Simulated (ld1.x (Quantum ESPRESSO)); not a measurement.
# A TM potential for Pm, from input to tests

Do these settings give a usable potential? It is generated, then checked for transferability, scattering, ghosts and hardness.

Method: ld1.x (Quantum ESPRESSO) 7.5, LDA (PW92), scalar-relativistic.

### 1 The design

Typed settings, in words:

- element: promethium (Pm, Z = 61)
- type: norm-conserving Troullier–Martins (Kleinman–Bylander form)
- frozen core: [Xe]
- valence charge: 7
- reference configuration: 4f5 5d0 6s2 6p0
- partial waves: 6s (bound): rc 3.15 bohr; 6p (bound, empty): rc 4.00 bohr; 5d (bound, empty): rc 3.80 bohr; 4f (bound): rc 1.20 bohr
- local potential: all-electron potential smoothed inside 2.50 bohr (lloc = -1)
- core correction: not asked for

The nodes and maxima of the atom's own shells, from an earlier all-electron run, set the scale for the radii.

All-electron outer shells of the reference configuration (LDA (PW92), scalar-relativistic, ld1.x):

```tsv
shell	level (eV)	outermost node (bohr)	outermost maximum (bohr)
5s	-41.99	0.70	1.29
5p	-22.76	0.75	1.46
6s	-3.68	1.73	3.68
4f	-2.35	–	0.64
5d	-1.95	0.86	2.23
6p	-1.27	2.09	5.02
```

### 2 The generation run

Pm.in reads:

```
 &input
   title='Pm', zed=61., rel=1, dft='PW', iswitch=3,
   config='[Xe] 4f5 5d0 6s2 6p0',
   nld=4, rlderiv=4.35, eminld=-2.0, emaxld=5.0, deld=0.02
 /
 &inputp
   pseudotype=2, tm=.true., lloc=-1, rcloc=2.50,
   nlcc=.false.,
   file_pseudopw='Pm.UPF', file_wfcaegen='ae.wfc', file_wfcncgen='nc.wfc', file_beta='beta', file_chi='chi'
 /
4
6S  1  0   2.00   0.00  3.15  3.15  0.0
6P  2  1   0.00   0.00  4.00  4.00  0.0
5D  3  2   0.00   0.00  3.80  3.80  0.0
4F  4  3   5.00   0.00  1.20  1.20  0.0
 &test
   configts(1)='4f5 5d0 6s2 6p0'
 /
```

Started as:

```console
$ ld1.x < Pm.in > Pm.out
```

What the program wrote to Pm.out (without the banner and most projector matrices):

```text
     Program LD1 v.7.5
     --------------------------- All-electron run ----------------------------

     Pm
     scalar relativistic calculation

     atomic number is 61.00
     dft =PW   lsd =0 sic =0 latt =0  beta=0.20 tr2=1.0E-14
     Exchange-correlation= PW
                           (   1   4   0   0   0   0   0)
     mesh =1259 r(mesh) = 100.89962 a.u. xmin = -7.00 dx = 0.01250
     1 Ry =  13.60569312 eV, c = 137.03599908

     n l     nl                  e(Ry)          e(Ha)          e(eV)
     1 0     1S 1( 2.00)     -3305.9818     -1652.9909    -44980.1742
     2 0     2S 1( 2.00)      -537.5884      -268.7942     -7314.2626
     2 1     2P 1( 6.00)      -480.3005      -240.1503     -6534.8215
     3 0     3S 1( 2.00)      -117.1905       -58.5952     -1594.4576
     3 1     3P 1( 6.00)       -99.2018       -49.6009     -1349.7099
     4 0     4S 1( 2.00)       -23.2650       -11.6325      -316.5366
     4 1     4P 1( 6.00)       -17.3579        -8.6789      -236.1659
     3 2     3D 1(10.00)       -74.4882       -37.2441     -1013.4630
     5 0     5S 1( 2.00)        -3.0863        -1.5431       -41.9908
     5 1     5P 1( 6.00)        -1.6725        -0.8362       -22.7553
     4 2     4D 1(10.00)        -9.0138        -4.5069      -122.6390
     4 3     4F 1( 5.00)        -0.1724        -0.0862        -2.3452
     5 2     5D 1( 0.00)        -0.1432        -0.0716        -1.9480
     6 0     6S 1( 2.00)        -0.2703        -0.1352        -3.6781
     6 1     6P 1( 0.00)        -0.0931        -0.0465        -1.2661

     final scf error:  7.6E-15 reached in  28 iterations

     Etot =  -20027.031675 Ry,  -10013.515838 Ha, -272481.647137 eV

     Ekin =   21356.967900 Ry,   10678.483950 Ha,  290576.351282 eV
     Encl =  -48710.884856 Ry,  -24355.442428 Ha, -662745.351103 eV
     Eh   =    7769.987543 Ry,    3884.993771 Ha,  105716.066078 eV
     Exc  =    -443.102262 Ry,    -221.551131 Ha,   -6028.713394 eV

     normalization and overlap integrals

     s(1S/1S) =  1.000000  <r> =   0.0232  <r2> =    0.0007  r(max) =   0.0148
     s(2S/2S) =  1.000000  <r> =   0.0990  <r2> =    0.0116  r(max) =   0.0843
     s(2P/2P) =  1.000000  <r> =   0.0871  <r2> =    0.0093  r(max) =   0.0673
     s(3S/3S) =  1.000000  <r> =   0.2608  <r2> =    0.0777  r(max) =   0.2379
     s(3P/3P) =  1.000000  <r> =   0.2590  <r2> =    0.0777  r(max) =   0.2350
     s(4S/4S) =  1.000000  <r> =   0.5932  <r2> =    0.3972  r(max) =   0.5497
     s(4P/4P) =  1.000000  <r> =   0.6282  <r2> =    0.4489  r(max) =   0.5779
     s(3D/3D) =  1.000000  <r> =   0.2363  <r2> =    0.0657  r(max) =   0.1924
     s(5S/5S) =  1.000000  <r> =   1.4389  <r2> =    2.3320  r(max) =   1.2861
     s(5P/5P) =  1.000000  <r> =   1.6957  <r2> =    3.2751  r(max) =   1.4574
     s(4D/4D) =  1.000000  <r> =   0.6887  <r2> =    0.5507  r(max) =   0.6000
     s(4F/4F) =  1.000001  <r> =   1.0667  <r2> =    1.6213  r(max) =   0.6387
     s(5D/5D) =  1.000000  <r> =   3.2826  <r2> =   13.4367  r(max) =   2.2292
     s(6S/6S) =  1.000000  <r> =   4.3168  <r2> =   21.1722  r(max) =   3.6753
     s(6P/6P) =  1.000000  <r> =   5.9968  <r2> =   41.2479  r(max) =   5.0235

     ------------------------ End of All-electron run ------------------------

     --------------------- Generating NC pseudopotential ---------------------

      Generating local potential from pseudized AE potential:
      Matching radius rcloc =   2.5000

      Local pseudo, rcloc= 2.495 Estimated cut-off energy=     4.00 Ry

      Wfc   6S  rcut= 3.124  Using Troullier-Martins method

      Wfc   6P  rcut= 4.011  Using Troullier-Martins method

      Wfc   5D  rcut= 3.816  Using Troullier-Martins method

      Wfc   4F  rcut= 1.208  Using Troullier-Martins method

     ------------------- End of pseudopotential generation -------------------

     [... the all-electron block is printed once more ...]


     Computing logarithmic derivative in   4.35096
     Computing logarithmic derivative in   4.35096
     Computing the partial wave expansion
     R is outside the sphere for l=    0 j= 0.00
     R is outside the sphere for l=    1 j= 0.00
     R is outside the sphere for l=    2 j= 0.00
     R is outside the sphere for l=    3 j= 0.00

     ---------------------- Testing the pseudopotential ----------------------

     Pm
     scalar relativistic calculation

     atomic number is 61.00   valence charge is  7.00
     dft =PW   lsd =0 sic =0 latt =0  beta=0.20 tr2=1.0E-14
     mesh =1259 r(mesh) = 100.89962 xmin = -7.00 dx = 0.01250

     n l     nl             e AE (Ry)        e PS (Ry)    De AE-PS (Ry)
     4 3     4F   1( 5.00)       -0.17237       -0.17234       -0.00003
     3 2     5D   1( 0.00)       -0.14317       -0.14317        0.00000
     1 0     6S   1( 2.00)       -0.27034       -0.27034        0.00000
     2 1     6P   1( 0.00)       -0.09306       -0.09306       -0.00000

     eps = 8.8E-15  iter =  8

     Etot =  -20027.031675 Ry,  -10013.515838 Ha, -272481.647137 eV
     Etotps =   -27.416694 Ry,     -13.708347 Ha,    -373.023119 eV

     Ekin =     121.737946 Ry,      60.868973 Ha,    1656.329131 eV
     Encl =     -76.779127 Ry,     -38.389563 Ha,   -1044.633237 eV
     Ehrt =      28.011603 Ry,      14.005801 Ha,     381.117273 eV
     Ecxc =      -6.423115 Ry,      -3.211558 Ha,     -87.390932 eV
     Epseu=     -93.964000 Ry,     -46.982000 Ha,   -1278.445353 eV

     ---------------------- End of pseudopotential test ----------------------
```

Wall time 2.4 s (1 thread of Neoverse-V2, shared host). This counts the later configuration tests of the new file too.

All-electron and pseudo partial waves u(r) = r·R(r), from the program's wave files:

| r (bohr) | 6p AE | 6p PS |
| --- | --- | --- |
| 0.200 | -0.0710 | 0.0014 |
| 0.400 | 0.0849 | 0.0056 |
| 0.600 | 0.0792 | 0.0125 |
| 0.800 | -0.0377 | 0.0220 |
| 1.000 | -0.1369 | 0.0340 |
| 1.200 | -0.1828 | 0.0484 |
| 1.400 | -0.1810 | 0.0650 |
| 1.600 | -0.1465 | 0.0837 |
| 1.800 | -0.0930 | 0.1046 |
| 2.000 | -0.0304 | 0.1275 |
| 2.200 | 0.0345 | 0.1526 |
| 2.400 | 0.0977 | 0.1799 |
| 2.600 | 0.1567 | 0.2094 |
| 2.800 | 0.2104 | 0.2408 |
| 3.000 | 0.2583 | 0.2734 |
| 3.200 | 0.3002 | 0.3063 |
| 3.400 | 0.3361 | 0.3380 |
| 3.600 | 0.3665 | 0.3668 |
| 3.800 | 0.3916 | 0.3917 |
| 4.000 | 0.4118 | 0.4118 |
| 4.200 | 0.4275 | 0.4275 |
| 4.400 | 0.4390 | 0.4390 |
| 4.600 | 0.4468 | 0.4468 |
| 4.800 | 0.4511 | 0.4511 |
| 5.000 | 0.4524 | 0.4524 |
| 5.200 | 0.4511 | 0.4511 |

(Part 1 of 2 ends here.)
